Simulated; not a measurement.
**CH3BSe: active-space calculation from a Python script**

Aim: an active-space calculation, for CH3BSe, run from a script. SMILES: B1C[Se]1.

Computed with an electronic-structure code, driven from Python. Level of theory: CASSCF/def2-SVP.

### Step 1. Starting point

Bond lengths: B1–C2 1.562 Å, B1–Se3 2.040 Å, C2–Se3 1.822 Å, B1–H4 1.164 Å, C2–H5 1.123 Å, C2–H6 1.118 Å. Angles: B1–C2–Se3 73.7°, B1–C2–H5 113.5°, B1–C2–H6 115.3°, Se3–C2–H5 114.1°, Se3–C2–H6 114.8°, H5–C2–H6 117.9°, C2–B1–Se3 59.0°, C2–B1–H4 136.3°, Se3–B1–H4 146.6°, B1–Se3–C2 47.3°.

The script holds or builds the structure itself.

### Step 2. The code

Contents of cas_ch3bse.py:

```python
import warnings

import dft as az

GEOMETRY = """
B    -0.69770   -0.66390   -0.17940
C     0.30810    0.47130    0.19340
Se    1.14140   -1.10090    0.58730
H    -1.46720   -0.86090   -1.03060
H     0.73280    1.00330   -0.69950
H     0.02470    1.08710    1.08270
"""

warnings.simplefilter("ignore", az.DeckWarning)

ch3bse = az.Crystal.molecule()
for line in GEOMETRY.strip().splitlines():
    symbol, *xyz = line.split()
    ch3bse = ch3bse.atom(symbol, [float(v) for v in xyz])

job = ch3bse.calculation().basis(gaussian="def2-SVP").correlation(active_electrons=4, active_orbitals=4)
for method in [None]:
    data = (job if method is None else job.correlation(method)).run(threads=1, backend="cpu").report
    space = data["configurations"]
    state = space["states"][0]
    print(method or "casscf", f"total {data['free_energy_ev'] / 27.211386246:.6f} Ha, active-space state {state['energy']['hartree']:.6f} Ha, mean field {data['reference_energy_ev'] / 27.211386246:.6f} Ha")
    print("  determinants", state["n_determinants"], " natural occupations", [round(n, 3) for n in space["natural_occupations"]])
print("effectively unpaired electrons, sum of min(n, 2 - n):", round(sum(min(n, 2 - n) for n in space["natural_occupations"]), 3))
```

### Step 3. The run

Command:

```console
python cas_ch3bse.py
```

Standard output:

```text
casscf total -2463.775277 Ha, active-space state -2463.775277 Ha, mean field -2463.741538 Ha
  determinants 36  natural occupations [1.977, 1.949, 0.048, 0.026]
effectively unpaired electrons, sum of min(n, 2 - n): 0.149
```

It took 5.3 s on 1 thread of Arm Neoverse V1, shared host; peak memory 0.21 GiB.

### Step 4. The run's own record

The report of the run holds:

```csv
item,value
SCF cycles in all,11
orbitals,75
total energy (eV),-67042.74068
```

### Step 5. Results

| quantity | value |
| --- | --- |
| total energy | -67042.7407 eV |
| natural occupations | 1.977, 1.949, 0.048, 0.026 |

What this shows: The natural occupations stay near whole numbers, so one determinant describes the state well. The geometry is a force-field or estimated start, not a minimum of this method, and the basis set is short of its limit. The active space starts as a window about the frontier orbitals and is then optimised, not chosen by chemistry.
